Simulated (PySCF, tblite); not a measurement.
# C6H13N: diradical character

What do calculations give for the diradical character of C6H13N (`[CH2]CC[CH]N(C)C`)?

Computed with tblite 0.8.0 and PySCF 2.14.0 and routines of our own; the level stands in each step. Atoms count from 0.

## 1. The system as given

20 atoms, charge 0, high-spin multiplicity 3; geometry from: distance geometry.

## 2. Relaxing the molecule with GFN2-xTB, multiplicity 3

Job settings and geometry (Å):

```
{"job": {"kind": "relax", "method": "GFN2-xTB"}, "charge": 0, "multiplicity": 3}
C      3.358700     0.076200    -0.664700
C      2.284500    -0.706400     0.102100
C      0.968600    -0.101400    -0.383200
C     -0.242400    -0.721100     0.242000
N     -1.418300    -0.086000    -0.276800
C     -1.508400     1.317300     0.011100
C     -2.643900    -0.808600    -0.075300
H      2.929400     0.202400    -1.699100
H      3.311300     1.117300    -0.239200
H      2.386900    -1.762100    -0.157500
H      2.443000    -0.543200     1.188700
H      0.970500     1.005000    -0.264500
H      0.918400    -0.365700    -1.479900
H     -0.214400    -0.837300     1.328600
H     -0.765000     1.688900     0.751600
H     -1.432500     1.871700    -0.949100
H     -2.511600     1.535400     0.433700
H     -2.766900    -0.928500     1.035200
H     -2.601200    -1.790100    -0.560900
H     -3.466800    -0.163500    -0.451400
```

Launch:

```sh
$ OMP_NUM_THREADS=1 python exch_run.py task.json out
```

One launch serves the whole session: the jobs run in the order shown.

Standard output:

```text
step      E/eV     max force
  0    -603.69173    3.731
  1    -604.09309    2.002
  2    -604.26005    0.957
  3    -604.36155    0.895
  4    -604.44623    0.691
  5    -604.47847    0.610
  6    -604.51600    0.470
  7    -604.56497    0.758
  8    -604.61769    0.748
  9    -604.66667    0.434
 10    -604.70779    0.408
 11    -604.73971    0.373
 12    -604.76935    0.451
 13    -604.79667    0.312
 14    -604.81812    0.301
 15    -604.83808    0.279
 16    -604.85992    0.383
 17    -604.87874    0.388
 18    -604.88940    0.772
 19    -604.91040    0.341
 20    -604.92831    0.345
 21    -604.94687    0.529
 22    -604.96765    0.474
 23    -604.98422    0.286
 24    -604.99693    0.224
 25    -605.00267    0.574
 26    -605.00894    0.225
 27    -605.01362    0.165
 28    -605.01876    0.114
 29    -605.02074    0.145
 30    -605.02383    0.166
 31    -605.02612    0.147
 32    -605.02897    0.121
 33    -605.03118    0.113
 34    -605.03308    0.129
 35    -605.03501    0.118
 36    -605.03727    0.130
 37    -605.03917    0.106
 38    -605.04028    0.068
 39    -605.04101    0.069
 40    -605.04192    0.083
 41    -605.04307    0.108
 42    -605.04404    0.080
 43    -605.04459    0.054
 44    -605.04497    0.053
 45    -605.04544    0.060
 46    -605.04605    0.077
 47    -605.04669    0.060
 48    -605.04731    0.070
 49    -605.04803    0.076
 50    -605.04904    0.095
 51    -605.05031    0.116
 52    -605.05146    0.124
 53    -605.05226    0.083
 54    -605.05300    0.100
 55    -605.05366    0.072
 56    -605.05472    0.043
 57    -605.05528    0.054
 58    -605.05587    0.066
 59    -605.05631    0.050
 60    -605.05688    0.065
 61    -605.05755    0.076
 62    -605.05860    0.100
 63    -605.06019    0.145
 64    -605.06215    0.147
 65    -605.06440    0.102
 66    -605.06675    0.088
 67    -605.06749    0.117
 68    -605.06880    0.076
 69    -605.06981    0.074
 70    -605.07143    0.091
 71    -605.07238    0.086
 72    -605.07328    0.078
 73    -605.07427    0.061
 74    -605.07506    0.057
 75    -605.07567    0.050
 76    -605.07620    0.042
 77    -605.07651    0.040
 78    -605.07675    0.031
 79    -605.07705    0.039
 80    -605.07734    0.036
 81    -605.07757    0.032
 82    -605.07775    0.031
 83    -605.07798    0.038
 84    -605.07834    0.045
 85    -605.07883    0.049
 86    -605.07940    0.051
 87    -605.07998    0.047
 88    -605.08053    0.046
 89    -605.08097    0.041
 90    -605.08120    0.022
 91    -605.08129    0.018
```

The steps of the relaxation: (not every step is listed)

| step | energy from step 0 (eV) | largest force (eV/Å) |
| --- | --- | --- |
| 0 | 0.0000 | 3.7308 |
| 1 | -0.4014 | 2.0025 |
| 2 | -0.5683 | 0.9571 |
| 3 | -0.6698 | 0.8950 |
| 4 | -0.7545 | 0.6911 |
| 5 | -0.7867 | 0.6100 |
| 6 | -0.8243 | 0.4696 |
| 7 | -0.8732 | 0.7584 |
| 8 | -0.9260 | 0.7477 |
| 15 | -1.1463 | 0.2790 |
| 22 | -1.2759 | 0.4742 |
| 29 | -1.3290 | 0.1451 |
| 36 | -1.3455 | 0.1304 |
| 43 | -1.3529 | 0.0544 |
| 50 | -1.3573 | 0.0954 |
| 57 | -1.3636 | 0.0542 |
| 64 | -1.3704 | 0.1471 |
| 71 | -1.3806 | 0.0864 |
| 78 | -1.3850 | 0.0311 |
| 85 | -1.3871 | 0.0491 |
| 86 | -1.3877 | 0.0507 |
| 87 | -1.3882 | 0.0471 |
| 88 | -1.3888 | 0.0464 |
| 89 | -1.3892 | 0.0408 |
| 90 | -1.3895 | 0.0220 |
| 91 | -1.3896 | 0.0181 |

Close pairs (by a distance rule), those that changed most:

```
  bond  before (Å)  after (Å)  change (Å)
 C0–C1       1.534      1.469      -0.065
 C0–H7       1.127      1.073      -0.054
 C0–H8       1.126      1.073      -0.053
 C3–N4       1.434      1.393      -0.041
C2–H12       1.129      1.103      -0.026
 C1–C2       1.527      1.552      +0.024
C6–H17       1.124      1.099      -0.024
C5–H14       1.113      1.090      -0.023
```

The end geometry stands in the next job.

## 3. Geometry optimisation at PBE0-D3(BJ)/def2-SVP, multiplicity 3

Job settings and geometry (Å):

```
{"job": {"kind": "geom", "xc": "PBE0", "basis": "def2-SVP", "d3": "d3bj", "grid": 1, "mult": 3}, "charge": 0, "multiplicity": 3}
C      3.442011     0.049375    -0.576261
C      2.253273    -0.542125     0.052141
C      0.940538     0.097636    -0.473008
C     -0.246364    -0.548569     0.161384
N     -1.513729    -0.015190    -0.062164
C     -1.724449     1.409461     0.027978
C     -2.668339    -0.826983     0.197292
H      3.776735    -0.294064    -1.536375
H      3.880670     0.945673    -0.182046
H      2.203796    -1.612987    -0.160239
H      2.277638    -0.402165     1.135422
H      0.967407     1.169010    -0.262169
H      0.923926    -0.010191    -1.570457
H     -0.231932    -1.626747     0.212209
H     -0.930702     1.888245     0.601980
H     -1.748539     1.857595    -0.971320
H     -2.676120     1.616959     0.520294
H     -3.038810    -0.714445     1.226147
H     -2.425365    -1.874123     0.031962
H     -3.472041    -0.544709    -0.487441
```

Standard output:

```text
step   0  E = -290.53267409  max force = 0.014526
step   1  E = -290.53499239  max force = 0.003940
step   2  E = -290.53501735  max force = 0.003816
step   3  E = -290.53518894  max force = 0.001399
step   4  E = -290.53523939  max force = 0.000863
step   5  E = -290.53526780  max force = 0.000963
step   6  E = -290.53531079  max force = 0.000781
step   7  E = -290.53547156  max force = 0.001995
step   8  E = -290.53571325  max force = 0.004150
step   9  E = -290.53592182  max force = 0.006556
step  10  E = -290.53635179  max force = 0.005698
step  11  E = -290.53757412  max force = 0.003942
step  12  E = -290.53721103  max force = 0.008408
step  13  E = -290.53852140  max force = 0.003231
step  14  E = -290.53866921  max force = 0.001847
step  15  E = -290.53887642  max force = 0.001959
step  16  E = -290.53895178  max force = 0.001683
step  17  E = -290.53899189  max force = 0.000627
step  18  E = -290.53900699  max force = 0.000278
step  19  E = -290.53901842  max force = 0.000426
optimisation converged
```

It took 3 min on 1 thread of AMD EPYC 9R45, shared host; peak memory 0.79 GiB.

Along the way: (the energy doesn't fall at every step)

| step | energy from step 0 (eV) | largest force component (eV/Å) |
| --- | --- | --- |
| 0 | 0.0000 | 0.7470 |
| 1 | -0.0631 | 0.2026 |
| 2 | -0.0638 | 0.1962 |
| 3 | -0.0684 | 0.0719 |
| 4 | -0.0698 | 0.0444 |
| 5 | -0.0706 | 0.0495 |
| 6 | -0.0717 | 0.0402 |
| 7 | -0.0761 | 0.1026 |
| 8 | -0.0827 | 0.2134 |
| 9 | -0.0884 | 0.3371 |
| 10 | -0.1001 | 0.2930 |
| 11 | -0.1333 | 0.2027 |
| 12 | -0.1235 | 0.4324 |
| 13 | -0.1591 | 0.1661 |
| 14 | -0.1631 | 0.0950 |
| 15 | -0.1688 | 0.1007 |
| 16 | -0.1708 | 0.0865 |
| 17 | -0.1719 | 0.0322 |
| 18 | -0.1723 | 0.0143 |
| 19 | -0.1726 | 0.0219 |

Distances of close pairs at the start and the end, largest changes first:

```
  bond  before (Å)  after (Å)  change (Å)
C5–H14       1.090      1.112      +0.021
 C0–H8       1.073      1.094      +0.021
 C0–H7       1.073      1.094      +0.020
 C0–C1       1.469      1.485      +0.016
C3–H13       1.079      1.096      +0.016
 C1–C2       1.552      1.538      -0.013
C2–H11       1.092      1.105      +0.013
C6–H18       1.088      1.100      +0.012
```

The final coordinates are the input of the step that follows.

```csv
at the end point,value
point group (found at 0.08 Å tolerance),C1
dipole moment (D),n/a
⟨S²⟩,2.008
```

## 4. Diradical character: CASSCF and SC-NEVPT2/def2-SVP (2,2), geometry of multiplicity 3

Job settings and geometry (Å):

```
{"job": {"kind": "cas", "basis": "def2-SVP", "active": "magnetic"}, "charge": 0, "high_spin_multiplicity": 3}
C      3.451801     0.130347    -0.601532
C      2.232966    -0.569022    -0.120938
C      0.923222     0.165273    -0.456012
C     -0.264377    -0.570265     0.064174
N     -1.551061    -0.083283    -0.116820
C     -1.769050     1.337985    -0.129305
C     -2.615380    -0.847470     0.476940
H      3.805218     0.002754    -1.628502
H      3.924677     0.912086    -0.000619
H      2.180695    -1.581795    -0.558413
H      2.273306    -0.703590     0.973674
H      0.976041     1.185323    -0.033647
H      0.867477     0.306078    -1.558299
H     -0.209310    -1.663724     0.104817
H     -1.672055     1.801035     0.876686
H     -1.056649     1.836176    -0.800713
H     -2.782672     1.552191    -0.501056
H     -2.703537    -0.686726     1.572037
H     -2.443136    -1.920851     0.308586
H     -3.578571    -0.580866     0.014270
```

Method: CASSCF and SC-NEVPT2/def2-SVP spin states, gas phase.

Standard output:

```text
start orbitals: natural orbitals of the high-spin HF determinant (converged)
active space: 2 electrons in 2 orbitals, 27 closed; orbitals optimised for multiplicities 3 1
macro   0  E = -288.9038094811  dE =  0.000e+00  |g| = 2.204e-02
macro   1  E = -288.9039339953  dE = -1.245e-04  |g| = 9.330e-03
macro   2  E = -288.9039610984  dE = -2.710e-05  |g| = 3.565e-03
macro   3  E = -288.9039648432  dE = -3.745e-06  |g| = 1.805e-03
macro   4  E = -288.9039657054  dE = -8.621e-07  |g| = 6.438e-04
macro   5  E = -288.9039658340  dE = -1.286e-07  |g| = 3.455e-04
macro   6  E = -288.9039658611  dE = -2.713e-08  |g| = 1.336e-04
CASSCF converged, mean energy = -288.9039658611
2S+1 = 3  root 0  E(CAS) = -288.90416682  E(NEVPT2) = -289.88982874  occupations 1.000 1.000
2S+1 = 1  root 0  E(CAS) = -288.90376490  E(NEVPT2) = -289.88950458  occupations 1.007 0.993
2S+1 = 1  root 1  E(CAS) = -288.58191882  E(NEVPT2) = -289.83656579  occupations 2.000 0.000
2S+1 = 1  root 2  E(CAS) = -288.48695878  E(NEVPT2) = -289.73590377  occupations 2.000 0.000
D(spin-spin) = -0.0417 cm-1, E/D = 0.059
D(spin-orbit) = 0.0002 cm-1, D(total) = -0.0417 cm-1, E/D = 0.060
```

Wall time 6.9 s (1 thread of AMD EPYC 9R45, shared host); peak memory 0.5 GiB.

From this job:

```csv
quantity,value
J (CASSCF),44 cm⁻¹
J (NEVPT2),36 cm⁻¹
low less high spin (NEVPT2),0.2 kcal/mol
diradical index y0,0.99
zero-field D,-0.042 cm⁻¹
```

Mulliken spin populations of the high-spin state:

C0 0.96; C1 0.00; C2 0.01; C3 0.85; N4 0.09; C5 0.00; C6 0.00; H7 0.01; H8 0.01; H9 0.01; H10 0.01; H11 0.01; H12 0.03; H13 0.01; H14 0.01; H15 0.00; H16 0.00; H17 0.01; H18 0.00; H19 0.00

Orbitals, density, ELF and potential are computed afterwards from the orbital file.

The spin density lies nearest to C0, C3 about 34 % each; N4 6 %.

## 5. Diradical character: CASSCF and SC-NEVPT2/def2-SVP (2,2), geometry of multiplicity 3

Settings changed since step 4:

```diff
@@ -1,2 +1,2 @@
-{"job": {"kind": "cas", "basis": "def2-SVP", "active": "magnetic"}, "charge": 0, "high_spin_multiplicity": 3}
+{"job": {"kind": "cas", "basis": "def2-SVP", "active": "natural", "max": 6, "thr": 0.006, "orbitals": "low"}, "charge": 0, "high_spin_multiplicity": 3}
 C      3.451801     0.130347    -0.601532
```

With the program's defaults for keys left out, this is: CASSCF and SC-NEVPT2/def2-SVP spin states, gas phase.

Standard output:

```text
start orbitals: natural orbitals of the high-spin HF determinant (converged)
active space: 2 electrons in 2 orbitals, 27 closed; orbitals optimised for multiplicities 1
macro   0  E = -288.9035557810  dE =  0.000e+00  |g| = 2.829e-02
macro   1  E = -288.9037450479  dE = -1.893e-04  |g| = 9.858e-03
macro   2  E = -288.9037716733  dE = -2.663e-05  |g| = 3.769e-03
macro   3  E = -288.9037775416  dE = -5.868e-06  |g| = 1.781e-03
macro   4  E = -288.9037783663  dE = -8.247e-07  |g| = 8.290e-04
macro   5  E = -288.9037785550  dE = -1.887e-07  |g| = 3.321e-04
macro   6  E = -288.9037785828  dE = -2.781e-08  |g| = 1.394e-04
CASSCF converged, mean energy = -288.9037785828
2S+1 = 3  root 0  E(CAS) = -288.90412920  E(NEVPT2) = -289.88975359  occupations 1.000 1.000
2S+1 = 1  root 0  E(CAS) = -288.90377858  E(NEVPT2) = -289.88944454  occupations 1.007 0.993
2S+1 = 1  root 1  E(CAS) = -288.58141866  E(NEVPT2) = -289.83656226  occupations 2.000 0.000
2S+1 = 1  root 2  E(CAS) = -288.48643831  E(NEVPT2) = -289.73550054  occupations 2.000 0.000
D(spin-spin) = -0.0417 cm-1, E/D = 0.056
D(spin-orbit) = 0.0002 cm-1, D(total) = -0.0417 cm-1, E/D = 0.057
```

Wall time 4 s (1 thread of AMD EPYC 9R45, shared host); peak memory 0.42 GiB.

J and the spin gap of this run are not to be taken as properties: the orbitals were optimised for multiplicity 1 alone, so the other state lies too high.

## 6. Diradical character: LC-wPBE/def2-SVP, geometry of multiplicity 3

Settings changed since step 5:

```diff
@@ -1,2 +1,2 @@
-{"job": {"kind": "cas", "basis": "def2-SVP", "active": "natural", "max": 6, "thr": 0.006, "orbitals": "low"}, "charge": 0, "high_spin_multiplicity": 3}
+{"job": {"kind": "bs", "xc": "LC-wPBE", "basis": "def2-SVP", "rks": true, "grid": 1}, "charge": 0, "high_spin_multiplicity": 3}
 C      3.451801     0.130347    -0.601532
```

Method: LC-wPBE/def2-SVP high-spin, broken-symmetry and restricted single points, gas phase.

Standard output:

```text
high-spin state, multiplicity 3
final grid: 68336 points
cycle   1  E = -290.7022937717  dE = -2.780e-02  |g| = 6.465e-02  |ddm| = 3.641e-01
cycle   2  E = -290.7043575973  dE = -2.064e-03  |g| = 3.504e-02  |ddm| = 1.142e-01
cycle   3  E = -290.7050905773  dE = -7.330e-04  |g| = 8.222e-03  |ddm| = 4.071e-02
cycle   4  E = -290.7052215969  dE = -1.310e-04  |g| = 3.501e-03  |ddm| = 2.393e-02
cycle   5  E = -290.7052468979  dE = -2.530e-05  |g| = 1.846e-03  |ddm| = 9.826e-03
cycle   6  E = -290.7052551639  dE = -8.266e-06  |g| = 4.841e-04  |ddm| = 7.717e-03
cycle   7  E = -290.7052556143  dE = -4.504e-07  |g| = 3.374e-04  |ddm| = 1.317e-03
cycle   8  E = -290.7052557420  dE = -1.277e-07  |g| = 7.886e-05  |ddm| = 9.261e-04
cycle   9  E = -290.7052557396  dE =  2.375e-09  |g| = 3.731e-05  |ddm| = 2.107e-04
converged SCF energy = -290.7052557396

broken-symmetry state, M_S = 0, start: spins of the second site flipped
final grid: 68336 points
cycle   1  E = -290.7046487178  dE = -3.069e-03  |g| = 1.856e-02  |ddm| = 1.405e-01
cycle   2  E = -290.7050201170  dE = -3.714e-04  |g| = 7.740e-03  |ddm| = 4.553e-02
cycle   3  E = -290.7051169084  dE = -9.679e-05  |g| = 2.576e-03  |ddm| = 2.553e-02
cycle   4  E = -290.7051247248  dE = -7.816e-06  |g| = 1.807e-03  |ddm| = 5.513e-03
cycle   5  E = -290.7051276823  dE = -2.958e-06  |g| = 2.628e-04  |ddm| = 3.691e-03
cycle   6  E = -290.7051278058  dE = -1.235e-07  |g| = 1.310e-04  |ddm| = 7.921e-04
cycle   7  E = -290.7051278295  dE = -2.372e-08  |g| = 3.686e-05  |ddm| = 3.880e-04
cycle   8  E = -290.7051278323  dE = -2.794e-09  |g| = 1.647e-05  |ddm| = 1.388e-04
converged SCF energy = -290.7051278323

<S^2> high spin = 2.0087, broken symmetry = 1.0090
E(HS) - E(BS) = -28.07 cm-1
J_noodleman = 28.07 cm-1
J_unprojected = 14.04 cm-1
J_yamaguchi = 28.08 cm-1

restricted closed-shell singlet
final grid: 68336 points
cycle   1  E = -289.5063234442  dE =  9.081e-01  |g| = 1.774e+00  |ddm| = 2.848e+00
cycle   2  E = -278.3682142008  dE =  1.114e+01  |g| = 5.041e+00  |ddm| = 1.161e+01
cycle   3  E = -290.2323379176  dE = -1.186e+01  |g| = 1.100e+00  |ddm| = 1.116e+01
cycle   4  E = -290.4732926819  dE = -2.410e-01  |g| = 6.346e-01  |ddm| = 9.955e-01
cycle   5  E = -290.5424988055  dE = -6.921e-02  |g| = 3.367e-01  |ddm| = 4.070e-01
cycle   6  E = -290.5790005737  dE = -3.650e-02  |g| = 1.132e-01  |ddm| = 7.760e-01
cycle   7  E = -290.5904151031  dE = -1.141e-02  |g| = 9.059e-02  |ddm| = 6.478e-01
cycle   8  E = -290.5943852626  dE = -3.970e-03  |g| = 1.294e-01  |ddm| = 4.437e-01
cycle   9  E = -290.5965739388  dE = -2.189e-03  |g| = 1.259e-01  |ddm| = 2.136e-01
cycle  10  E = -290.5986935608  dE = -2.120e-03  |g| = 9.801e-02  |ddm| = 1.200e-01
cycle  11  E = -290.6045358908  dE = -5.842e-03  |g| = 3.195e-02  |ddm| = 8.043e-01
cycle  12  E = -290.6046714525  dE = -1.356e-04  |g| = 1.567e-02  |ddm| = 1.090e-01
cycle  13  E = -290.6048655940  dE = -1.941e-04  |g| = 5.046e-03  |ddm| = 1.535e-01
cycle  14  E = -290.6048684238  dE = -2.830e-06  |g| = 3.944e-03  |ddm| = 6.804e-03
cycle  15  E = -290.6048734462  dE = -5.022e-06  |g| = 9.918e-04  |ddm| = 1.342e-02
cycle  16  E = -290.6048739213  dE = -4.751e-07  |g| = 8.307e-05  |ddm| = 7.888e-03
cycle  17  E = -290.6048739249  dE = -3.638e-09  |g| = 3.950e-05  |ddm| = 4.650e-04
converged SCF energy = -290.6048739249
```

Wall time 30 s (1 thread of AMD EPYC 9R45, shared host); peak memory 0.77 GiB.

In short:

```csv
quantity,value
J (Yamaguchi),28 cm⁻¹
"low less high spin, projected",0.2 kcal/mol
closed shell less high spin (no spin gap: the broken-symmetry state lies far lower),63.0 kcal/mol
```

## 7. Diradical character: CASSCF and SC-NEVPT2/x2c-SVPall, X2C (2,2), geometry of multiplicity 3

Settings changed since step 6:

```diff
@@ -1,2 +1,2 @@
-{"job": {"kind": "bs", "xc": "LC-wPBE", "basis": "def2-SVP", "rks": true, "grid": 1}, "charge": 0, "high_spin_multiplicity": 3}
+{"job": {"kind": "cas", "basis": "x2c-SVPall", "active": "magnetic", "xc": "HF", "x2c": true}, "charge": 0, "high_spin_multiplicity": 3}
 C      3.451801     0.130347    -0.601532
```

With the program's defaults for keys left out, this is: CASSCF and SC-NEVPT2/x2c-SVPall spin states, scalar X2C, gas phase.

Standard output:

```text
start orbitals: natural orbitals of the high-spin HF determinant (converged)
active space: 2 electrons in 2 orbitals, 27 closed; orbitals optimised for multiplicities 3 1
macro   0  E = -289.0187558944  dE =  0.000e+00  |g| = 2.205e-02
macro   1  E = -289.0188806363  dE = -1.247e-04  |g| = 9.338e-03
macro   2  E = -289.0189077907  dE = -2.715e-05  |g| = 3.569e-03
macro   3  E = -289.0189115455  dE = -3.755e-06  |g| = 1.808e-03
macro   4  E = -289.0189124110  dE = -8.655e-07  |g| = 6.454e-04
macro   5  E = -289.0189125402  dE = -1.292e-07  |g| = 3.465e-04
macro   6  E = -289.0189125675  dE = -2.726e-08  |g| = 1.340e-04
CASSCF converged, mean energy = -289.0189125675
2S+1 = 3  root 0  E(CAS) = -289.01911383  E(NEVPT2) = -290.00518928  occupations 1.000 1.000
2S+1 = 1  root 0  E(CAS) = -289.01871131  E(NEVPT2) = -290.00486435  occupations 1.007 0.993
2S+1 = 1  root 1  E(CAS) = -288.69687613  E(NEVPT2) = -289.95209007  occupations 2.000 0.000
2S+1 = 1  root 2  E(CAS) = -288.60189158  E(NEVPT2) = -289.85140782  occupations 2.000 0.000
D(spin-spin) = -0.0417 cm-1, E/D = 0.059
D(spin-orbit) = 0.0002 cm-1, D(total) = -0.0417 cm-1, E/D = 0.061
```

Run time: 6.8 s. Hardware: 1 thread of AMD EPYC 9R45, shared host; peak memory 0.68 GiB.

In short:

| quantity | value |
| --- | --- |
| J (CASSCF) | 44 cm⁻¹ |
| J (NEVPT2) | 36 cm⁻¹ |
| low less high spin (NEVPT2) | 0.2 kcal/mol |
| diradical index y0 | 0.99 |
| zero-field D | -0.042 cm⁻¹ |

(Continued in part 2 of 2.)
